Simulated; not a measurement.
# MgI2: one candidate structure, part 2 of 3

Where does MgI2 go from the start given, Cu2Sb type (P4/nmm, No. 129)?

DFT PBE, scalar-relativistic, plane waves, PAW. The steps go on from the part before.

## (4) Rough relaxation on the coarse mesh

Input file input.yaml:

```yaml
crystal:
  lattice:
    - [5.6416513363, 0.0, 0.0]
    - [0.0, 5.6416513363, 0.0]
    - [0.0, 0.0, 6.7704667332]
  atoms:
    - { symbol: Mg, position: [0.0, 0.5, 0.8163298083] }
    - { symbol: Mg, position: [0.5, 0.0, 0.1836701917] }
    - { symbol: I, position: [0.0, 0.0, 0.0] }
    - { symbol: I, position: [0.5, 0.5, 0.0] }
    - { symbol: I, position: [0.0, 0.5, 0.4290309621] }
    - { symbol: I, position: [0.5, 0.0, 0.5709690379] }
basis:
  ecutwfc: 420
kpoints:
  mp_grid: { grid: [4, 4, 4] }
hamiltonian:
  xc: pbe
scf:
  occupations: { method: gaussian, width: 0.1 }
  lower_state_search: "off"
output:
  forces: true
  stress: true
  eigenvalues: true
relax:
  adjacent_minimum: "off"
  f_tol: 0.04
  max_steps: 70
  cell: { stress_tol: 0.4 }
```

Launch:

```
dft run input.yaml --threads 1 --pin off --max-ram 2560MiB --backend cpu --events-out ev --progress --plain --runs-dir out
```

The program printed, shortened:

```text
Warning: RAYON_NUM_THREADS=1 ignored (pool sized by the plan → 1); use --threads N
[...]
Pseudopotentials: kind: paw
Pseudopotential: Mg, paw, valence charge 10, recommended cutoff 420 eV (normal), Mg.paw
Pseudopotential: I, paw, valence charge 17, recommended cutoff 420 eV (normal), I.paw
Functional definition: PBE
[...]
Crystal: 6 atoms, lattice volume = 215.492 Å³
[...]
  cell:  # Å, volume = 215.4920 Å³
    - [5.6416513363, 0.0, 0.0]
    - [0.0, 5.6416513363, 0.0]
    - [0.0, 0.0, 6.7704667332]
  atoms:
    - { symbol: Mg, position: [0.0, 0.49999999999999994, 0.8163298083] }
    - { symbol: Mg, position: [0.49999999999999994, 0.0, 0.18367019170000004] }
    - { symbol: I, position: [0.0, 0.0, 0.0] }
    - { symbol: I, position: [0.49999999999999994, 0.49999999999999994, 0.0] }
    - { symbol: I, position: [0.0, 0.49999999999999994, 0.4290309621] }
    - { symbol: I, position: [0.49999999999999994, 0.0, 0.5709690379] }
```

Wall time 29 s (1 thread of Arm Neoverse V1, shared host); peak memory 0.5 GiB.

The steps of the relaxation:

| step | E - E(step 1) (eV/cell) | largest force component (eV/Å) | pressure (GPa) | volume (Å³) |
| --- | --- | --- | --- | --- |
| 1 | 0.0000 | 0.0163 | 0.11 | 215.49 |
| 2 | 0.0000 | 0.0163 | 0.11 | 215.49 |

Step 1 is the start. Step 2 repeats the geometry before it on a plane-wave basis chosen anew for that cell, so its energy need not be comparable with the rows above.

|  | before | after | change |
| --- | --- | --- | --- |
| a (Å) | 5.642 | 5.642 | 0.0 % |
| b (Å) | 5.642 | 5.642 | 0.0 % |
| c (Å) | 6.770 | 6.770 | 0.0 % |
| volume (Å³/atom) | 35.92 | 35.92 | 0.0 % |
| shortest distance (Å) | 2.622 | 2.622 | 0.0 % |
| space group (0.01 Å) | P4/nmm | P4/nmm | same |

The run keeps the 16 symmetry operations of the start, so it could not have lowered the symmetry.

## (5) Full relaxation

Changes to input.yaml since step 4:

```diff
@@ -15,3 +15,3 @@
 kpoints:
-  mp_grid: { grid: [4, 4, 4] }
+  mp_grid: { grid: [6, 6, 6] }
 hamiltonian:
@@ -19,4 +19,3 @@
 scf:
-  occupations: { method: gaussian, width: 0.1 }
-  lower_state_search: "off"
+  occupations: { method: gaussian, width: 0.02 }
 output:
@@ -27,4 +26,4 @@
   adjacent_minimum: "off"
-  f_tol: 0.04
-  max_steps: 70
-  cell: { stress_tol: 0.4 }
+  f_tol: 0.01
+  max_steps: 80
+  cell: { stress_tol: 0.05 }
```

Launch:

```
dft run input.yaml --threads 1 --pin off --max-ram 2560MiB --backend cpu --events-out ev --progress --plain --runs-dir out
```

The program printed:

```text
Warning: RAYON_NUM_THREADS=1 ignored (pool sized by the plan → 1); use --threads N
Engine: dft, aarch64-unknown-linux-gnu
Pseudopotentials: kind: paw
Pseudopotential: Mg, paw, valence charge 10, recommended cutoff 420 eV (normal), Mg.paw
Pseudopotential: I, paw, valence charge 17, recommended cutoff 420 eV (normal), I.paw
Functional definition: PBE
  parameter kappa = 0.804
  parameter beta = 0.06672455060314922
  exchange = pbe_x(kappa = kappa, mu = beta*pi^2/3)
  correlation = pbe_c(beta = beta)
Crystal: 6 atoms, lattice volume = 215.492 Å³
Basis set: ecut = 420 eV, 4195 PW (Γ), exchange–correlation on 80×80×96 points (8 copies of the dense FFT grid, shifted against one another)
Bands: 53, of which v1, the nominal top of the filled ones, is band 44 counted from 1 (43 counted from 0)
Symmetry: 16 space group operations
Space group: P4/nmm (ITA 129), of the structure as read, at distance tolerance 6.0e-5 Å
k-points: 40 of 216
Non-local potential: Mg, projectors of the file, l = 0: 3, l = 1: 2, l = 2: 1
Non-local potential: I, projectors of the file, l = 0: 2, l = 1: 2, l = 2: 2, l = 3: 2
PAW form: soft (Blöchl's): semilocal exchange-correlation on the pseudo side does not see the compensation charge
PAW one-centre angular grid: Mg, 110 points (default); XC on 64 Gauss nodes
PAW one-centre angular grid: I, 590 points (default); XC on 64 Gauss nodes
Initial density: superposition of atomic densities (neutral atoms: chi_scale 0, normalization atom), corrected by the library's trained network
Initial wavefunctions: pseudopotential atomic-orbital guess
Functional: x = pbe(κ = 0.804, μ = 0.2195149727645171), c = pbe(β = 0.06672455060314922)
SCF iter   1: F=—  HF=-33903.984978 eV  |F-HF|=—  |Δ(HF+E_count)|=         —  Δρ=1.37e-3  dr2=1.77e-2  ethr=1.77e-3  ⟨swp⟩=10.1  Hψ=10302  notcnv=0  defer=3
preconditioner: auto → Resta (q_TF=auto, 2.350 Å⁻¹)  ε∞=3.3  [insulator: Δε(μ)=0.594 eV  Ē_g=9.381 eV  σ=0.020 eV  W_gap=1.00  n_scr=40 (ndim 8)  ℏωp=14.3 eV  f_vac=0.054  D(μ)=0.00/eV (n_scr^D=0)  ε∞_Penn≈3.3]
SCF iter   2: F=—  HF=-33903.981998 eV  |F-HF|=—  |Δ(HF+E_count)|=   2.98e-3  Δρ=7.60e-4  dr2=5.44e-3  ethr=2.01e-5  ⟨swp⟩=3.2  Hψ=3364  notcnv=0  defer=122
SCF iter   3: F=—  HF=-33903.980793 eV  |F-HF|=—  |Δ(HF+E_count)|=   1.20e-3  Δρ=3.01e-4  dr2=3.89e-4  ethr=6.19e-6  ⟨swp⟩=3.2  Hψ=3054  notcnv=0  defer=122
SCF iter   4: F=—  HF=-33903.980782 eV  |F-HF|=—  |Δ(HF+E_count)|=   1.11e-5  Δρ=1.30e-4  dr2=6.93e-5  ethr=4.43e-7  ⟨swp⟩=2.8  Hψ=3081  notcnv=0  defer=122
SCF iter   5: F=—  HF=-33903.980699 eV  |F-HF|=—  |Δ(HF+E_count)|=   8.30e-5  Δρ=3.47e-5  dr2=1.98e-6  ethr=7.87e-8  ⟨swp⟩=2.0  Hψ=2599  notcnv=0  defer=122
SCF iter   6: F=—  HF=-33903.980700 eV  |F-HF|=—  |Δ(HF+E_count)|=   9.70e-7  Δρ=1.27e-5  dr2=5.61e-7  ethr=2.25e-9  ⟨swp⟩=2.0  Hψ=3678  notcnv=0  defer=122
SCF iter   7: F=-33903.980700 eV  HF=-33903.980700 eV  |F-HF|=2.33e-8  |Δ(HF+E_count)|=   4.31e-7  Δρ=3.14e-6  dr2=4.83e-8  ethr=1.14e-10  ⟨swp⟩=12.4  Hψ=11209  notcnv=0
SCF 1 converged in 7 iterations: F = -33903.980700 eV  dr2 = 4.83e-8
relax step   1: F+E_penalty+E_count = -33903.98070029 eV  Δ(F+E_penalty+E_count) = +0.000e0 eV  max|allowed force component| = 1.718e-2 eV/Å  Δτ_max = 0.0000 Å  P = +0.108 GPa  Ω = 215.492 Å³  (7 SCF iters, dr2 threshold 1.00e-7 eV, accepted)
Crystal: 6 atoms, lattice volume = 216.428 Å³
Basis set: ecut = 420 eV, 4211 PW (Γ), exchange–correlation on 80×80×96 points (8 copies of the dense FFT grid, shifted against one another)
Initial density: handed on by an earlier stage of this run
Initial wavefunctions: those handed on with the density
iter 1 solved again at ethr=1.08e-6 eV; its pass at ethr=3.10e-3 eV (dr2=9.51e-4 eV) is discarded
SCF iter   1: F=—  HF=-33903.982919 eV  |F-HF|=—  |Δ(HF+E_count)|=         —  Δρ=9.34e-4  dr2=9.07e-4  ethr=1.08e-6  ⟨swp⟩=3.1  Hψ=10717  notcnv=0
preconditioner: auto → Resta (q_TF=auto, 2.348 Å⁻¹)  ε∞=3.3  [insulator: Δε(μ)=0.463 eV  Ē_g=9.353 eV  σ=0.020 eV  W_gap=1.00  n_scr=40 (ndim 8)  ℏωp=14.3 eV  f_vac=0.052  D(μ)=0.00/eV (n_scr^D=0)  ε∞_Penn≈3.3]
SCF iter   2: F=—  HF=-33903.982831 eV  |F-HF|=—  |Δ(HF+E_count)|=   8.81e-5  Δρ=4.83e-4  dr2=2.35e-4  ethr=1.03e-6  ⟨swp⟩=2.0  Hψ=2470  notcnv=0
SCF iter   3: F=—  HF=-33903.982866 eV  |F-HF|=—  |Δ(HF+E_count)|=   3.44e-5  Δρ=4.70e-5  dr2=4.56e-6  ethr=2.67e-7  ⟨swp⟩=2.0  Hψ=3746  notcnv=0
SCF iter   4: F=—  HF=-33903.982774 eV  |F-HF|=—  |Δ(HF+E_count)|=   9.13e-5  Δρ=1.58e-5  dr2=9.30e-7  ethr=5.18e-9  ⟨swp⟩=2.0  Hψ=3880  notcnv=0
SCF iter   5: F=-33903.982775 eV  HF=-33903.982775 eV  |F-HF|=1.28e-8  |Δ(HF+E_count)|=   4.21e-7  Δρ=3.65e-6  dr2=4.50e-8  ethr=1.03e-10  ⟨swp⟩=6.5  Hψ=10186  notcnv=0
SCF 2 converged in 5 iterations: F = -33903.982775 eV  dr2 = 4.50e-8
relax step   2: F+E_penalty+E_count = -33903.98277480 eV  Δ(F+E_penalty+E_count) = -2.075e-3 eV  max|allowed force component| = 8.852e-3 eV/Å  Δτ_max = 0.0117 Å  P = -0.012 GPa  Ω = 216.428 Å³  energy of the carried Pulay correction = -7.477e-5 eV  (5 SCF iters, dr2 threshold 9.06e-8 eV, accepted)
Crystal: 6 atoms, lattice volume = 217.336 Å³
Basis set: ecut = 420 eV, 4235 PW (Γ), exchange–correlation on 80×80×96 points (8 copies of the dense FFT grid, shifted against one another)
iter 1 solved again at ethr=6.33e-6 eV; its pass at ethr=3.10e-3 eV (dr2=5.57e-3 eV) is discarded
SCF iter   1: F=—  HF=-33903.983818 eV  |F-HF|=—  |Δ(HF+E_count)|=         —  Δρ=2.50e-3  dr2=5.58e-3  ethr=6.33e-6  ⟨swp⟩=2.7  Hψ=10374  notcnv=0
preconditioner: auto → Resta (q_TF=auto, 2.347 Å⁻¹)  ε∞=3.3  [insulator: Δε(μ)=0.408 eV  Ē_g=9.342 eV  σ=0.020 eV  W_gap=1.00  n_scr=40 (ndim 8)  ℏωp=14.2 eV  f_vac=0.054  D(μ)=0.00/eV (n_scr^D=0)  ε∞_Penn≈3.3]
SCF iter   2: F=—  HF=-33903.983449 eV  |F-HF|=—  |Δ(HF+E_count)|=   3.69e-4  Δρ=1.30e-3  dr2=1.52e-3  ethr=6.33e-6  ⟨swp⟩=2.0  Hψ=3227  notcnv=0
SCF iter   3: F=—  HF=-33903.983680 eV  |F-HF|=—  |Δ(HF+E_count)|=   2.31e-4  Δρ=1.05e-4  dr2=2.47e-5  ethr=1.73e-6  ⟨swp⟩=2.1  Hψ=4193  notcnv=0
SCF iter   4: F=—  HF=-33903.983645 eV  |F-HF|=—  |Δ(HF+E_count)|=   3.50e-5  Δρ=3.54e-5  dr2=4.28e-6  ethr=2.81e-8  ⟨swp⟩=2.0  Hψ=3844  notcnv=0
SCF iter   5: F=—  HF=-33903.983645 eV  |F-HF|=—  |Δ(HF+E_count)|=   4.51e-7  Δρ=8.58e-6  dr2=2.67e-7  ethr=4.86e-9  ⟨swp⟩=2.0  Hψ=3800  notcnv=0
SCF iter   6: F=-33903.983645 eV  HF=-33903.983645 eV  |F-HF|=8.66e-10  |Δ(HF+E_count)|=   1.83e-7  Δρ=1.97e-6  dr2=8.81e-9  ethr=3.78e-11  ⟨swp⟩=8.5  Hψ=9533  notcnv=0
SCF 3 converged in 6 iterations: F = -33903.983645 eV  dr2 = 8.81e-9
relax step   3: F+E_penalty+E_count = -33903.98364549 eV  Δ(F+E_penalty+E_count) = -8.707e-4 eV  max|allowed force component| = 1.275e-2 eV/Å  Δτ_max = 0.0317 Å  P = -0.066 GPa  Ω = 217.336 Å³  energy of the carried Pulay correction = -1.470e-4 eV  (6 SCF iters, dr2 threshold 3.32e-8 eV, accepted)
[... 10 lines left out ...]
relax step   4: F+E_penalty+E_count = -33903.98353203 eV  Δ(F+E_penalty+E_count) = +1.135e-4 eV  max|allowed force component| = 6.518e-2 eV/Å  Δτ_max = 0.0054 Å  P = +0.043 GPa  Ω = 216.642 Å³  energy of the carried Pulay correction = -9.181e-5 eV  (5 SCF iters, dr2 threshold 4.70e-8 eV, rejected (line search))
[... 13 lines left out ...]
relax step   5: F+E_penalty+E_count = -33903.98406087 eV  Δ(F+E_penalty+E_count) = -4.154e-4 eV  max|allowed force component| = 7.440e-3 eV/Å  Δτ_max = 0.0070 Å  P = -0.031 GPa  Ω = 216.838 Å³  energy of the carried Pulay correction = -1.075e-4 eV  (8 SCF iters, accepted)
[... 11 lines left out ...]
relax step   6: F+E_penalty+E_count = -33903.98424665 eV  Δ(F+E_penalty+E_count) = -1.858e-4 eV  max|allowed force component| = 6.544e-3 eV/Å  Δτ_max = 0.0057 Å  P = -0.012 GPa  Ω = 216.401 Å³  energy of the carried Pulay correction = -7.266e-5 eV  (7 SCF iters, accepted)
Basis set: ecut = 420 eV, 4219 PW (Γ), exchange–correlation on 80×80×90 points (8 copies of the dense FFT grid, shifted against one another)
Initial wavefunctions: pseudopotential atomic-orbital guess (no wavefunctions were taken with the density)
iter 1 solved again at ethr=7.82e-7 eV; its pass at ethr=3.10e-3 eV (dr2=6.88e-4 eV) is discarded
SCF iter   1: F=—  HF=-33903.974957 eV  |F-HF|=—  |Δ(HF+E_count)|=         —  Δρ=3.56e-4  dr2=7.59e-6  ethr=7.82e-7  ⟨swp⟩=4.0  Hψ=15353  notcnv=0
preconditioner: auto → Resta (q_TF=auto, 2.348 Å⁻¹)  ε∞=3.3  [insulator: Δε(μ)=0.452 eV  Ē_g=9.359 eV  σ=0.020 eV  W_gap=1.00  n_scr=40 (ndim 8)  ℏωp=14.3 eV  f_vac=0.053  D(μ)=0.00/eV (n_scr^D=0)  ε∞_Penn≈3.3]
SCF iter   2: F=—  HF=-33903.981812 eV  |F-HF|=—  |Δ(HF+E_count)|=   6.85e-3  Δρ=1.79e-4  dr2=1.54e-6  ethr=8.63e-9  ⟨swp⟩=2.6  Hψ=3320  notcnv=0
SCF iter   3: F=—  HF=-33903.984221 eV  |F-HF|=—  |Δ(HF+E_count)|=   2.41e-3  Δρ=3.35e-5  dr2=1.12e-7  ethr=1.75e-9  ⟨swp⟩=2.8  Hψ=2967  notcnv=0
SCF iter   4: F=—  HF=-33903.984306 eV  |F-HF|=—  |Δ(HF+E_count)|=   8.55e-5  Δρ=3.09e-6  dr2=1.52e-8  ethr=1.27e-10  ⟨swp⟩=2.8  Hψ=3802  notcnv=0
SCF iter   5: F=—  HF=-33903.984307 eV  |F-HF|=—  |Δ(HF+E_count)|=   5.33e-7  Δρ=7.20e-7  dr2=2.85e-9  ethr=1.73e-11  ⟨swp⟩=2.0  Hψ=2760  notcnv=0
SCF iter   6: F=—  HF=-33903.984307 eV  |F-HF|=—  |Δ(HF+E_count)|=   7.68e-9  Δρ=1.77e-7  dr2=1.35e-10  ethr=3.24e-12  ⟨swp⟩=2.0  Hψ=2692  notcnv=0
SCF iter   7: F=-33903.984307 eV  HF=-33903.984307 eV  |F-HF|=7.28e-12  |Δ(HF+E_count)|=  2.04e-10  Δρ=5.89e-8  dr2=1.14e-11  ethr=1.00e-12  ⟨swp⟩=6.8  Hψ=7876  notcnv=0
SCF 7 converged in 7 iterations: F = -33903.984307 eV  dr2 = 1.14e-11
relax step   7: F+E_penalty+E_count = -33903.98430668 eV  Δ(F+E_penalty+E_count) = -6.002e-5 eV  max|allowed force component| = 6.554e-3 eV/Å  Δτ_max = 0.0000 Å  P = -0.012 GPa  Ω = 216.401 Å³  stress off target by 1.90e-2 GPa  SCF on the basis re-selected at this cell (its energy is not comparable with the rows above)  (7 SCF iters)
basis re-selected at this cell: Δ(F+E_penalty+E_count) = -6.002e-5 eV, ΔP = -0.000 GPa vs the last step (what re-selecting the basis moved, of the pressure what is left beyond the Pulay correction that the steps carried, after the strain that the cell walked since its last selection, with what the two solves' SCF thresholds leave and, on support functions, any second-order correction that the steps lacked; it is no measure of the basis error at this ecutwfc). The dense FFT grid was sized anew with the basis: this SCF ran on 40×40×45 points, the steps before it on 40×40×48, so part of this shift can come from that change (see relax.cell in the input reference). This SCF's stress stands 1.90e-2 GPa from its target on what of the cell is left free (relax.cell.stress_tol is 5.00e-2 GPa) and its largest allowed force component is 6.55e-3 eV/Å (relax.f_tol is 1.00e-2 eV/Å): within both
SCF converged after 7 iterations
Free energy (F): -33903.984307 eV
Harris-Foulkes:  -33903.984307 eV  (|F-HF|=7.28e-12)
Internal energy: -33903.984307 eV  (E = F + TS)
E sigma→0 (E₀):  -33903.984307 eV
Fermi energy:    5.559779 eV
--- Per-component energies (eV) ---
  E_band       = -2296.482702
  E_kinetic    = 904.671453
  E_local      = -11496.784477  (includes V_loc(G=0)·N_el)
  E_nonlocal   = -170.855050
  E_hartree    = 5391.084051
  E_xc         = -568.423434
  E_vxc        = -586.844892  (∫ρ·V_xc dr)
  E_paw        = -19853.198180  (= ΣΔE_a)
  E_vpaw       = -1728.837847  (= ΣTr[D̂ρ^β])
  E_aug_tail   = -0.000036  (compensation charges beyond the density's cutoff)
  E_ewald      = -8110.478635
  E_smearing   = -0.000000  (= −TS)
  E_closure    = -0.000000  (closes the sum)
  Σ components = -33903.984307   (vs F -33903.984307, Δ=0.00e0)
--- Forces (eV/Å), atoms counted from 1 ---
  atom   1  Mg     0.00000000    -0.00000000     0.00655352
  atom   2  Mg    -0.00000000     0.00000000    -0.00655352
  atom   3  I      0.00000000    -0.00000000     0.00000000
  atom   4  I     -0.00000000     0.00000000    -0.00000000
  atom   5  I      0.00000000     0.00000000    -0.00202801
  atom   6  I     -0.00000000    -0.00000000     0.00202801
  max |Σ_I F_I| component: 4.34e-19 eV/Å
--- Stress (GPa, compression-positive) ---
       -0.019019      -0.000000       0.000000
       -0.000000      -0.019019       0.000000
        0.000000       0.000000       0.001276
  P = ⅓ Tr σ = -0.0123 GPa (-0.123 kbar)
--- Band table (eV; the first three rows and the last of 40) ---
  k-point 0: bands = ["-71.5302", "-71.5302", "-40.0070", "-40.0064", "-40.0054", "-40.0034", "-39.9470", "-39.9470", "-39.9468", "-39.9468", "-39.9286", "-39.9279", "-38.4547", "-38.4546", "-38.3971", "-38.3971", "-38.3970", "-38.3970", "-38.2920", "-38.2920", "-38.2919", "-38.2919", "-38.2793", "-38.2788", "-38.2785", "-38.2782", "-38.2520", "-38.2519", "-8.0030", "-7.2793", "-6.2035", "-5.8473", "0.9660", "0.9660", "1.0987", "2.9700", "2.9700", "3.0585", "3.1053", "3.7697", "3.7697", "3.9445", "5.1036", "5.1036", "5.7853", "6.0469", "8.8935", "8.8935", "9.5021", "9.7102", "10.3053", "11.7357", "11.7357"]
  k-point 1: bands = ["-71.5302", "-71.5302", "-40.0070", "-40.0064", "-40.0054", "-40.0034", "-39.9471", "-39.9471", "-39.9468", "-39.9468", "-39.9286", "-39.9279", "-38.4548", "-38.4546", "-38.3971", "-38.3971", "-38.3970", "-38.3970", "-38.2920", "-38.2920", "-38.2919", "-38.2919", "-38.2793", "-38.2788", "-38.2785", "-38.2782", "-38.2519", "-38.2518", "-7.9944", "-7.2791", "-6.2269", "-5.8404", "0.9848", "0.9848", "1.2336", "2.9800", "2.9800", "2.9821", "3.0452", "3.6367", "3.6831", "3.6831", "5.0977", "5.0977", "5.9749", "6.4053", "9.1414", "9.1414", "9.5374", "9.8414", "10.5064", "11.8094", "11.8094"]
  k-point 2: bands = ["-71.5302", "-71.5302", "-40.0070", "-40.0064", "-40.0054", "-40.0034", "-39.9470", "-39.9470", "-39.9468", "-39.9468", "-39.9286", "-39.9279", "-38.4549", "-38.4547", "-38.3971", "-38.3971", "-38.3970", "-38.3970", "-38.2920", "-38.2920", "-38.2919", "-38.2919", "-38.2793", "-38.2788", "-38.2785", "-38.2782", "-38.2518", "-38.2517", "-7.9769", "-7.2787", "-6.2722", "-5.8283", "1.0244", "1.0244", "1.6103", "2.7642", "3.0004", "3.0004", "3.0046", "3.0190", "3.5218", "3.5218", "5.0756", "5.0756", "6.5419", "6.9270", "9.6156", "9.8098", "9.8098", "9.9798", "11.0505", "11.1128", "11.6322"]
  k-point 39: bands = ["-71.5302", "-71.5302", "-40.0067", "-40.0067", "-40.0044", "-40.0044", "-39.9470", "-39.9470", "-39.9467", "-39.9467", "-39.9282", "-39.9282", "-38.4549", "-38.4549", "-38.3971", "-38.3971", "-38.3970", "-38.3970", "-38.2920", "-38.2920", "-38.2918", "-38.2918", "-38.2788", "-38.2788", "-38.2787", "-38.2787", "-38.2518", "-38.2518", "-7.5925", "-7.5925", "-6.0525", "-6.0525", "-0.0032", "-0.0032", "1.9088", "1.9088", "3.4591", "3.4591", "3.4811", "3.4811", "4.1217", "4.1217", "5.2189", "5.2189", "7.9080", "7.9080", "8.6784", "8.6784", "10.4126", "10.4126", "10.8454", "10.8454", "11.2581"]
--- Relaxed structure (6 steps of the walk, 5 accepted, 1 SCFs on fresh bases) ---
  F+E_penalty+E_count = -33903.98430668 eV   max|allowed force component| = 6.554e-3 eV/Å   (the final SCF, on the basis selected at the relaxed cell)
  cell:  # Å, volume = 216.4013 Å³
    - [5.697237215677266, 8.15546780108151e-33, -7.249304712072454e-34]
    - [8.15546780108151e-33, 5.697237215677266, -2.265407722522642e-34]
    - [-9.78726265581648e-34, -2.718684071060133e-34, 6.667011890268739]
  atoms:
    - { symbol: Mg, position: [2.176278302856068e-34, 0.5, 0.8228571519503008] }
    - { symbol: Mg, position: [0.5, -1.1379232956110194e-35, 0.17714284804969932] }
    - { symbol: I, position: [-3.968507493443418e-34, 2.2758465912220312e-35, 5.3378997106617814e-21] }
    - { symbol: I, position: [0.5, 0.5, 5.337899710658852e-21] }
    - { symbol: I, position: [1.194819460391565e-34, 0.5, 0.4295035760304009] }
    - { symbol: I, position: [0.5, -1.1379232956110232e-35, 0.5704964239695992] }
```

It took 3.8 min on 1 thread of Arm Neoverse V1, shared host; peak memory 0.63 GiB.

The steps of the relaxation:

| step | energy from step 1 (eV/cell) | largest force component (eV/Å) | pressure (GPa) | volume (Å³) |
| --- | --- | --- | --- | --- |
| 1 | 0.0000 | 0.0172 | 0.11 | 215.49 |
| 2 | -0.0021 | 0.0089 | -0.01 | 216.43 |
| 3 | -0.0029 | 0.0127 | -0.07 | 217.34 |
| 4 | -0.0028 | 0.0652 | 0.04 | 216.64 |
| 5 | -0.0034 | 0.0074 | -0.03 | 216.84 |
| 6 | -0.0035 | 0.0065 | -0.01 | 216.40 |
| 7 | -0.0036 | 0.0066 | -0.01 | 216.40 |

Step 1 is the start. Step 7 repeats the geometry before it on a plane-wave basis chosen anew for that cell, so its energy need not be comparable with the rows above. Step 4 was tried and not accepted.

|  | before | after | change |
| --- | --- | --- | --- |
| a (Å) | 5.642 | 5.697 | +1.0 % |
| b (Å) | 5.642 | 5.697 | +1.0 % |
| c (Å) | 6.770 | 6.667 | -1.5 % |
| volume (Å³/atom) | 35.92 | 36.07 | +0.4 % |
| shortest distance (Å) | 2.622 | 2.622 | 0.0 % |
| space group (0.01 Å) | P4/nmm | P4/nmm | same |

The run keeps the 16 symmetry operations of the start, so it could not have lowered the symmetry.

(Continued in part 3 of 3.)
